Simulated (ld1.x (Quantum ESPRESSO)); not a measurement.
**An ultrasoft potential for germanium, from input to tests**

Task: generate the file, and judge it by its errors in other configurations, its logarithmic derivatives, its ghosts and its cutoff.

Program: ld1.x (Quantum ESPRESSO) 7.5. Reference atom: PBEsol, scalar-relativistic, spherical and spin-unpolarised. All values are calculated.

### 1 Settings

The settings as typed:

```
element                 : germanium (Ge, Z = 32)
type                    : ultrasoft
frozen core             : [Ne]
valence charge          : 22
reference configuration : 3s2 3p6 3d10 4s2 4p2
partial waves           : 3s (bound): rcut 0.95, rcutus 1.10 bohr; 4s (bound): rcut 0.95, rcutus 1.10 bohr; 3p (bound): rcut 0.90, rcutus 1.05 bohr; 4p (bound): rcut 0.90, rcutus 1.05 bohr; 3d (bound): rcut 0.60, rcutus 0.80 bohr; 3d channel at -1.15 Ry: rcut 0.60, rcutus 0.80 bohr
local potential         : all-electron potential smoothed inside 0.65 bohr (lloc = -2)
core correction         : a·sin(br)/r model core inside 0.45 bohr
augmentation charge     : PSQ, inside the norm-conserving radii
```

The outer shells as boxes (Hund's rule for the drawing; the calculation is spin-unpolarised):

```
[Ne] core
3s [↑↓]
3p [↑↓][↑↓][↑↓]
3d [↑↓][↑↓][↑↓][↑↓][↑↓]
4s [↑↓]
4p [↑ ][↑ ][  ]
```

The nodes and maxima of the atom's own shells, from an earlier all-electron run, set the scale for the radii.

All-electron outer shells of the reference configuration (PBEsol, scalar-relativistic, ld1.x):

```json
{"shell": "2s", "level (eV)": "-1370.64", "outermost node (bohr)": "0.06", "outermost maximum (bohr)": "0.18"}
{"shell": "2p", "level (eV)": "-1198.08", "outermost node (bohr)": "–", "outermost maximum (bohr)": "0.14"}
{"shell": "3s", "level (eV)": "-168.12", "outermost node (bohr)": "0.26", "outermost maximum (bohr)": "0.54"}
{"shell": "3p", "level (eV)": "-115.43", "outermost node (bohr)": "0.23", "outermost maximum (bohr)": "0.54"}
{"shell": "3d", "level (eV)": "-29.31", "outermost node (bohr)": "–", "outermost maximum (bohr)": "0.50"}
{"shell": "4s", "level (eV)": "-11.74", "outermost node (bohr)": "0.77", "outermost maximum (bohr)": "1.75"}
{"shell": "4p", "level (eV)": "-3.90", "outermost node (bohr)": "0.82", "outermost maximum (bohr)": "2.22"}
```

### 2 The generation run

The input, Ge.in:

```
 &input
   title='Ge', zed=32., rel=1, dft='PBESOL', iswitch=3,
   config='[Ar] 3d10 4s2 4p2',
   nld=3, rlderiv=1.20, eminld=-14.0, emaxld=5.0, deld=0.04
 /
 &inputp
   pseudotype=3, tm=.true., lloc=-2, rcloc=0.65,
   nlcc=.true., rcore=0.45,
   which_augfun='PSQ', rmatch_augfun_nc=.true.,
   file_pseudopw='Ge.UPF', file_wfcaegen='ae.wfc', file_wfcncgen='nc.wfc', file_beta='beta', file_chi='chi', file_wfcusgen='us.wfc'
 /
6
3S  1  0   2.00   0.00  0.95  1.10  0.0
4S  2  0   2.00   0.00  0.95  1.10  0.0
3P  2  1   6.00   0.00  0.90  1.05  0.0
4P  3  1   2.00   0.00  0.90  1.05  0.0
3D  3  2  10.00   0.00  0.60  0.80  0.0
3D  3  2   0.00  -1.15  0.60  0.80  0.0
 &test
   configts(1)='3s2 3p6 3d10 4s2 4p2'
 /
```

Launch:

```sh
$ ld1.x < Ge.in > Ge.out
```

What the program wrote to Ge.out (without the banner and most projector matrices):

```text
     Program LD1 v.7.5
     --------------------------- All-electron run ----------------------------

     Ge
     scalar relativistic calculation

     atomic number is 32.00
     dft =PBESOL   lsd =0 sic =0 latt =0  beta=0.20 tr2=1.0E-14
     Exchange-correlation= PBESOL
                           (   1   4  10   8   0   0   0)
     mesh =1207 r(mesh) = 100.41023 a.u. xmin = -7.00 dx = 0.01250
     1 Ry =  13.60569312 eV, c = 137.03599908

     n l     nl                  e(Ry)          e(Ha)          e(eV)
     1 0     1S 1( 2.00)      -804.9585      -402.4792    -10952.0180
     2 0     2S 1( 2.00)      -100.7399       -50.3699     -1370.6359
     2 1     2P 1( 6.00)       -88.0571       -44.0285     -1198.0777
     3 0     3S 1( 2.00)       -12.3563        -6.1782      -168.1161
     3 1     3P 1( 6.00)        -8.4836        -4.2418      -115.4256
     3 2     3D 1(10.00)        -2.1544        -1.0772       -29.3123
     4 0     4S 1( 2.00)        -0.8631        -0.4316       -11.7433
     4 1     4P 1( 2.00)        -0.2864        -0.1432        -3.8968

     final scf error:  9.8E-15 reached in  36 iterations

     Etot =   -4194.589934 Ry,   -2097.294967 Ha,  -57070.303424 eV

     Ekin =    4270.140783 Ry,    2135.070392 Ha,   58098.225088 eV
     Encl =  -10112.824798 Ry,   -5056.412399 Ha, -137591.990814 eV
     Eh   =    1803.960466 Ry,     901.980233 Ha,   24544.132508 eV
     Exc  =    -155.866385 Ry,     -77.933193 Ha,   -2120.670205 eV

     normalization and overlap integrals

     s(1S/1S) =  1.000000  <r> =   0.0470  <r2> =    0.0030  r(max) =   0.0309
     s(2S/2S) =  1.000000  <r> =   0.2102  <r2> =    0.0521  r(max) =   0.1754
     s(2P/2P) =  1.000000  <r> =   0.1838  <r2> =    0.0414  r(max) =   0.1418
     s(3S/3S) =  1.000000  <r> =   0.6247  <r2> =    0.4503  r(max) =   0.5402
     s(3P/3P) =  1.000000  <r> =   0.6474  <r2> =    0.4936  r(max) =   0.5402
     s(3D/3D) =  1.000000  <r> =   0.7368  <r2> =    0.6976  r(max) =   0.5012
     s(4S/4S) =  1.000000  <r> =   2.1153  <r2> =    5.1783  r(max) =   1.7494
     s(4P/4P) =  1.000000  <r> =   2.8834  <r2> =    9.9356  r(max) =   2.2184

     ------------------------ End of All-electron run ------------------------

     --------------------- Generating US pseudopotential ---------------------

      Generating local potential from pseudized AE potential:
      Matching radius rcloc =   0.6500
      Enforcing V''(0)=0 (lloc=-2)

      Local pseudo, rcloc= 0.644 Estimated cut-off energy=    74.83 Ry

      Computing core charge for nlcc:

       r > 0.45 : true rho core
       r < 0.45 : rho core = a sin(br)/r    a=   8.81  b=   6.17

      Integrated core pseudo-charge :   0.77
      Wfc-us  3S rcutus= 1.088  Estimated cut-off energy=    46.38 Ry
      Wfc-us  4S rcutus= 1.088  Estimated cut-off energy=    95.51 Ry
      Wfc-us  3P rcutus= 1.061  Estimated cut-off energy=    74.91 Ry
      Wfc-us  4P rcutus= 1.061  Estimated cut-off energy=   140.23 Ry
      Wfc-us  3D rcutus= 0.806  Estimated cut-off energy=   176.43 Ry
      Wfc-us  3D rcutus= 0.806  Estimated cut-off energy=   180.91 Ry

     Q pseudized with Bessel functions
     Expected ecutrho=    1119.5024 due to l1=  2   l2=  2

     ------------------- End of pseudopotential generation -------------------

     [... the all-electron block is printed once more ...]


     Computing logarithmic derivative in   1.19487
     Computing logarithmic derivative in   1.19487
     Computing the partial wave expansion
     R is outside the sphere for l=    0 j= 0.00
     R is outside the sphere for l=    0 j= 0.00
     R is outside the sphere for l=    1 j= 0.00
     R is outside the sphere for l=    1 j= 0.00
     R is outside the sphere for l=    2 j= 0.00
     R is outside the sphere for l=    2 j= 0.00

     ---------------------- Testing the pseudopotential ----------------------

     Ge
     scalar relativistic calculation

     atomic number is 32.00   valence charge is 22.00
     dft =PBESOL   lsd =0 sic =0 latt =0  beta=0.20 tr2=1.0E-14
     mesh =1207 r(mesh) = 100.41023 xmin = -7.00 dx = 0.01250

     n l     nl             e AE (Ry)        e PS (Ry)    De AE-PS (Ry)
     1 0     3S   1( 2.00)      -12.35631      -12.35616       -0.00015
     2 1     3P   1( 6.00)       -8.48363       -8.48347       -0.00015
     3 2     3D   1(10.00)       -2.15441       -2.15432       -0.00009
     2 0     4S   1( 2.00)       -0.86312       -0.86307       -0.00005
     3 1     4P   1( 2.00)       -0.28641       -0.28638       -0.00003

     eps = 8.9E-15  iter = 13

     Etot =   -4194.589934 Ry,   -2097.294967 Ha,  -57070.303424 eV
     Etotps =  -588.660092 Ry,    -294.330046 Ha,   -8009.128559 eV

     Ekin =     238.755670 Ry,     119.377835 Ha,    3248.436374 eV
     Encl =   -1347.167932 Ry,    -673.583966 Ha,  -18329.153462 eV
     Ehrt =     501.857015 Ry,     250.928507 Ha,    6828.112535 eV
     Ecxc =     -51.937277 Ry,     -25.968638 Ha,    -706.642650 eV
     (Ecc =      -1.581060 Ry,      -0.790530 Ha,     -21.511421 eV)
     Epseu=      69.832432 Ry,      34.916216 Ha,     950.118643 eV

     ---------------------- End of pseudopotential test ----------------------
```

Wall time 2.6 s (1 thread of Neoverse-V1, shared host). (Generation and the later configuration tests together.)

All-electron and pseudo partial waves u(r) = r·R(r), from the program's wave files:

| r (bohr) | 3s AE | 3s PS |
| --- | --- | --- |
| 0.055 | 0.0942 | 0.2554 |
| 0.110 | -0.6366 | 0.5018 |
| 0.165 | -0.7228 | 0.7303 |
| 0.220 | -0.3488 | 0.9335 |
| 0.275 | 0.1763 | 1.1049 |
| 0.330 | 0.6632 | 1.2400 |
| 0.385 | 1.0327 | 1.3362 |
| 0.440 | 1.2690 | 1.3927 |
| 0.495 | 1.3880 | 1.4109 |
| 0.550 | 1.4156 | 1.3935 |
| 0.605 | 1.3787 | 1.3452 |
| 0.660 | 1.3000 | 1.2717 |
| 0.715 | 1.1969 | 1.1792 |
| 0.770 | 1.0824 | 1.0743 |
| 0.825 | 0.9654 | 0.9635 |
| 0.880 | 0.8515 | 0.8523 |
| 0.935 | 0.7445 | 0.7456 |
| 0.990 | 0.6462 | 0.6468 |
| 1.045 | 0.5575 | 0.5576 |
| 1.100 | 0.4786 | 0.4786 |
| 1.155 | 0.4091 | 0.4091 |
| 1.210 | 0.3484 | 0.3484 |
| 1.265 | 0.2958 | 0.2958 |
| 1.320 | 0.2505 | 0.2505 |
| 1.375 | 0.2116 | 0.2116 |
| 1.430 | 0.1784 | 0.1784 |

### 3 Testing the new file in other configurations

The input, Ge.test.in:

```
 &input
   title='Ge', zed=32., rel=1, dft='PBESOL', iswitch=2,
   config='[Ar] 3d10 4s2 4p2'
 /
 &test
   file_pseudo='Ge.UPF', nconf=8,
   configts(1)='3s2 3p6 3d10 4s2 4p2',
   configts(2)='3s2 3p6 3d10 4s2 4p1',
   configts(3)='3s2 3p6 3d10 4s2 4p0',
   configts(4)='3s2 3p6 3d10 4s1 4p0',
   configts(5)='3s2 3p6 3d10 4s1 4p2',
   configts(6)='3s2 3p6 3d9 4s2 4p3',
   configts(7)='3s1 3p6 3d10 4s2 4p2',
   configts(8)='3s2 3p6 3d10 4s2 4p1.5'
 /
```

Launch:

```sh
$ ld1.x < Ge.test.in > Ge.test.out
```

Ge.test.out, the pseudopotential blocks:

```text
     ---------------------- Testing the pseudopotential ----------------------

     Ge
     scalar relativistic calculation

     atomic number is 32.00   valence charge is 22.00
     dft =PBESOL   lsd =0 sic =0 latt =0  beta=0.20 tr2=1.0E-14
     mesh =1207 r(mesh) = 100.41023 xmin = -7.00 dx = 0.01250

     n l     nl             e AE (Ry)        e PS (Ry)    De AE-PS (Ry)
     1 0     3S   1( 2.00)      -12.35631      -12.35616       -0.00015
     2 1     3P   1( 6.00)       -8.48363       -8.48347       -0.00015
     3 2     3D   1(10.00)       -2.15441       -2.15432       -0.00009
     2 0     4S   1( 2.00)       -0.86312       -0.86307       -0.00005
     3 1     4P   1( 2.00)       -0.28641       -0.28638       -0.00003

     eps = 5.5E-15  iter = 16

     Etot =   -4194.589934 Ry,   -2097.294967 Ha,  -57070.303424 eV
     Etotps =  -588.660087 Ry,    -294.330044 Ha,   -8009.128504 eV

     Ekin =     238.755673 Ry,     119.377836 Ha,    3248.436417 eV
     Encl =   -1347.167930 Ry,    -673.583965 Ha,  -18329.153442 eV
     Ehrt =     501.857013 Ry,     250.928507 Ha,    6828.112511 eV
     Ecxc =     -51.937277 Ry,     -25.968638 Ha,    -706.642648 eV
     (Ecc =      -1.581060 Ry,      -0.790530 Ha,     -21.511421 eV)
     Epseu=      69.832433 Ry,      34.916217 Ha,     950.118658 eV

     ---------------------- End of pseudopotential test ----------------------

     ---------------------- Testing the pseudopotential ----------------------

     Ge
     [...]
     n l     nl             e AE (Ry)        e PS (Ry)    De AE-PS (Ry)
     1 0     3S   1( 2.00)      -13.02109      -13.02261        0.00152
     2 1     3P   1( 6.00)       -9.14845       -9.14948        0.00103
     3 2     3D   1(10.00)       -2.81776       -2.81903        0.00127
     2 0     4S   1( 2.00)       -1.46208       -1.46170       -0.00039
     3 1     4P   1( 1.00)       -0.82733       -0.82730       -0.00004

     eps = 5.9E-15  iter = 14

     Etot =   -4194.042153 Ry,   -2097.021076 Ha,  -57062.850477 eV
     Etotps =  -588.112268 Ry,    -294.056134 Ha,   -8001.675044 eV
     dEtot_ae =       0.547781 Ry
     dEtot_ps =       0.547819 Ry,   Delta E=      -0.000038 Ry

     [...]
     ---------------------- End of pseudopotential test ----------------------

     ---------------------- Testing the pseudopotential ----------------------

     Ge
     [...]
     n l     nl             e AE (Ry)        e PS (Ry)    De AE-PS (Ry)
     1 0     3S   1( 2.00)      -13.82530      -13.82816        0.00286
     2 1     3P   1( 6.00)       -9.95258       -9.95472        0.00214
     3 2     3D   1(10.00)       -3.61817       -3.62074        0.00256
     2 0     4S   1( 2.00)       -2.15220       -2.15162       -0.00058
     3 1     4P   1( 0.00)       -1.45534       -1.45525       -0.00009

     eps = 8.7E-15  iter = 25

     Etot =   -4192.906700 Ry,   -2096.453350 Ha,  -57047.401848 eV
     Etotps =  -586.976721 Ry,    -293.488361 Ha,   -7986.225139 eV
     dEtot_ae =       1.683235 Ry
     dEtot_ps =       1.683366 Ry,   Delta E=      -0.000132 Ry

     [...]
     ---------------------- End of pseudopotential test ----------------------

     ---------------------- Testing the pseudopotential ----------------------

     Ge
     [...]
     n l     nl             e AE (Ry)        e PS (Ry)    De AE-PS (Ry)
     1 0     3S   1( 2.00)      -14.85779      -14.84450       -0.01329  !
     2 1     3P   1( 6.00)      -10.98409      -10.97719       -0.00691  !
     3 2     3D   1(10.00)       -4.63902       -4.63100       -0.00802  !
     2 0     4S   1( 1.00)       -2.96839       -2.97705        0.00866  !
     3 1     4P   1( 0.00)       -2.20180       -2.20358        0.00178

     eps = 8.6E-15  iter = 17

     Etot =   -4190.349829 Ry,   -2095.174914 Ha,  -57012.613850 eV
     Etotps =  -584.416295 Ry,    -292.208148 Ha,   -7951.388769 eV
     dEtot_ae =       4.240105 Ry
     dEtot_ps =       4.243792 Ry,   Delta E=      -0.003687 Ry

     [...]
     ---------------------- End of pseudopotential test ----------------------

     ---------------------- Testing the pseudopotential ----------------------

     Ge
     [...]
     n l     nl             e AE (Ry)        e PS (Ry)    De AE-PS (Ry)
     1 0     3S   1( 2.00)      -13.15254      -13.13995       -0.01259  !
     2 1     3P   1( 6.00)       -9.27945       -9.27165       -0.00780  !
     3 2     3D   1(10.00)       -2.94488       -2.93618       -0.00870  !
     2 0     4S   1( 1.00)       -1.53371       -1.53779        0.00408
     3 1     4P   1( 2.00)       -0.88531       -0.88542        0.00011

     eps = 5.2E-15  iter = 20

     Etot =   -4193.400542 Ry,   -2096.700271 Ha,  -57054.120921 eV
     Etotps =  -587.468853 Ry,    -293.734427 Ha,   -7992.920937 eV
     dEtot_ae =       1.189392 Ry
     dEtot_ps =       1.191234 Ry,   Delta E=      -0.001842 Ry

     [...]
     ---------------------- End of pseudopotential test ----------------------

     ---------------------- Testing the pseudopotential ----------------------

     Ge
     [...]
     n l     nl             e AE (Ry)        e PS (Ry)    De AE-PS (Ry)
     1 0     3S   1( 2.00)      -13.13837      -13.16952        0.03115  !
     2 1     3P   1( 6.00)       -9.24863       -9.26773        0.01910  !
     3 2     3D   1( 9.00)       -2.87511       -2.89265        0.01755  !
     2 0     4S   1( 2.00)       -1.03204       -1.02044       -0.01159  !
     3 1     4P   1( 3.00)       -0.37976       -0.38117        0.00141

     eps = 9.8E-15  iter = 24

     Etot =   -4192.412558 Ry,   -2096.206279 Ha,  -57040.678705 eV
     Etotps =  -586.475582 Ry,    -293.237791 Ha,   -7979.406797 eV
     dEtot_ae =       2.177377 Ry
     dEtot_ps =       2.184505 Ry,   Delta E=      -0.007129 Ry

     [...]
     ---------------------- End of pseudopotential test ----------------------

     ---------------------- Testing the pseudopotential ----------------------

     Ge
     [...]
     n l     nl             e AE (Ry)        e PS (Ry)    De AE-PS (Ry)
     1 0     3S   1( 1.00)      -13.91915      -13.95998        0.04084  !
     2 1     3P   1( 6.00)      -10.02894      -10.05265        0.02370  !
     3 2     3D   1(10.00)       -3.63884       -3.67288        0.03404  !
     2 0     4S   1( 2.00)       -1.67899       -1.66202       -0.01697  !
     3 1     4P   1( 2.00)       -0.97230       -0.97387        0.00157

     eps = 8.1E-15  iter = 14

     Etot =   -4181.476441 Ry,   -2090.738220 Ha,  -56891.885252 eV
     Etotps =  -575.524649 Ry,    -287.762324 Ha,   -7830.411753 eV
     dEtot_ae =      13.113494 Ry
     dEtot_ps =      13.135439 Ry,   Delta E=      -0.021945 Ry

     [...]
     ---------------------- End of pseudopotential test ----------------------

     ---------------------- Testing the pseudopotential ----------------------

     Ge
     [...]
     n l     nl             e AE (Ry)        e PS (Ry)    De AE-PS (Ry)
     1 0     3S   1( 2.00)      -12.66840      -12.66909        0.00069
     2 1     3P   1( 6.00)       -8.79575       -8.79618        0.00042
     3 2     3D   1(10.00)       -2.46604       -2.46661        0.00057
     2 0     4S   1( 2.00)       -1.14830       -1.14808       -0.00022
     3 1     4P   1( 1.50)       -0.54336       -0.54334       -0.00003

     eps = 4.2E-15  iter = 19

     Etot =   -4194.383792 Ry,   -2097.191896 Ha,  -57067.498716 eV
     Etotps =  -588.453933 Ry,    -294.226967 Ha,   -8006.323633 eV
     dEtot_ae =       0.206142 Ry
     dEtot_ps =       0.206154 Ry,   Delta E=      -0.000012 Ry

     [...]
     ---------------------- End of pseudopotential test ----------------------
```

Energies count from the reference configuration 3s2 3p6 3d10 4s2 4p2; the error is all-electron less pseudo.

| valence configuration | charge | ΔE all-electron (eV) | error AE − PS (meV) |
| --- | --- | --- | --- |
| 3s2 3p6 3d10 4s2 4p1 | +1 | 7.453 | -0.5 |
| 3s2 3p6 3d10 4s2 4p0 | +2 | 22.902 | -1.8 |
| 3s2 3p6 3d10 4s1 4p0 | +3 | 57.690 | -50 |
| 3s2 3p6 3d10 4s1 4p2 | +1 | 16.183 | -25 |
| 3s2 3p6 3d9 4s2 4p3 | 0 | 29.625 | -97 |
| 3s1 3p6 3d10 4s2 4p2 | +1 | 178.418 | -299 |
| 3s2 3p6 3d10 4s2 4p1.5 | +0.5 | 2.805 | -0.2 |

### 4 Does it scatter like the atom?

Taken from the files of the generation run. The phase is arctan(r·u′/u) with u = r·R, unwrapped, with energies in Ry. A pole is an energy at which the radial function vanishes at the test radius. The pseudo phase is shifted by a multiple of π to meet the all-electron one at the reference energy. Levels narrower than the energy grid can be missing from the poles. Left out: p, where the overlap operator is not positive , so their phases aren't trusted. The last column is the largest difference on the grid between −1 and +1 Ry.

```tsv
channel	radius (bohr)	reference (Ry)	poles AE	poles PS	window around the reference with phases within 0.05 rad (Ry)	largest difference near zero (rad)
s	1.20	-0.86	-11.48	-11.48	the whole range	0.000
d	1.20	-2.15	-0.63	-0.63	the whole range	0.000
```

Phases (rad) along the scan:

| E (Ry) | d AE | d PS | s AE | s PS |
| --- | --- | --- | --- | --- |
| -14.00 | 1.340 | 1.340 | 0.982 | 0.982 |
| -13.04 | 1.330 | 1.330 | -0.205 | -0.205 |
| -12.08 | 1.319 | 1.319 | -1.426 | -1.426 |
| -11.12 | 1.306 | 1.306 | -1.618 | -1.618 |
| -10.16 | 1.291 | 1.291 | -1.693 | -1.693 |
| -9.20 | 1.273 | 1.272 | -1.737 | -1.737 |
| -8.24 | 1.249 | 1.249 | -1.770 | -1.770 |
| -7.28 | 1.218 | 1.217 | -1.799 | -1.798 |
| -6.32 | 1.173 | 1.172 | -1.826 | -1.826 |
| -5.36 | 1.100 | 1.100 | -1.854 | -1.854 |
| -4.40 | 0.960 | 0.960 | -1.885 | -1.885 |
| -3.44 | 0.567 | 0.566 | -1.920 | -1.920 |
| -2.48 | -0.670 | -0.670 | -1.962 | -1.962 |
| -1.52 | -1.369 | -1.369 | -2.015 | -2.015 |
| -0.56 | -1.581 | -1.581 | -2.083 | -2.083 |
| 0.40 | -1.684 | -1.685 | -2.175 | -2.175 |
| 1.36 | -1.755 | -1.755 | -2.305 | -2.305 |
| 2.32 | -1.814 | -1.814 | -2.499 | -2.499 |
| 3.28 | -1.872 | -1.873 | -2.789 | -2.787 |
| 4.24 | -1.937 | -1.938 | -3.180 | -3.176 |

### 5 Plane-wave convergence, by spherical Bessel functions

A separate test, outside the generator: the pseudo-atom's Hamiltonian at the reference potential is diagonalised in spherical Bessel functions j_l(qr) that vanish at 20 bohr, with q² up to the cutoff.

No cutoffs are read. The overlap operator is not positive in p (lowest eigenvalue -0.370), so the test is not defined there. The ghost test is not conclusive.

### 6 What came out

| quantity | value |
| --- | --- |
| cutoffs | not determined |
| bound ghosts | not determined |
| largest test error (AE − PS) | -299 meV, for 3s1 3p6 3d10 4s2 4p2 |
| largest phase difference near zero energy, channels read | 0.000 rad |
| lowest eigenvalue of the overlap (Bessel basis) | -0.370 (p) |
| density cutoff estimated by the generator | 1120 Ry |

The overlap operator is not positive definite in p, so a plane-wave run would break down once the basis is large enough. The worst unpolarised test, 3s1 3p6 3d10 4s2 4p2, is off by 299 meV on 178.4 eV; by total energies transferability rates as fair for so large an energy. That test lies far up in energy; among those under 40 eV, nearer to bonding, the largest error is 97 meV. No cutoffs are read. Ghosts could not be judged. Near zero energy the phases of the channels with partial waves that could be evaluated agree within 0.001 rad. All of this concerns the isolated atom, not yet a solid.
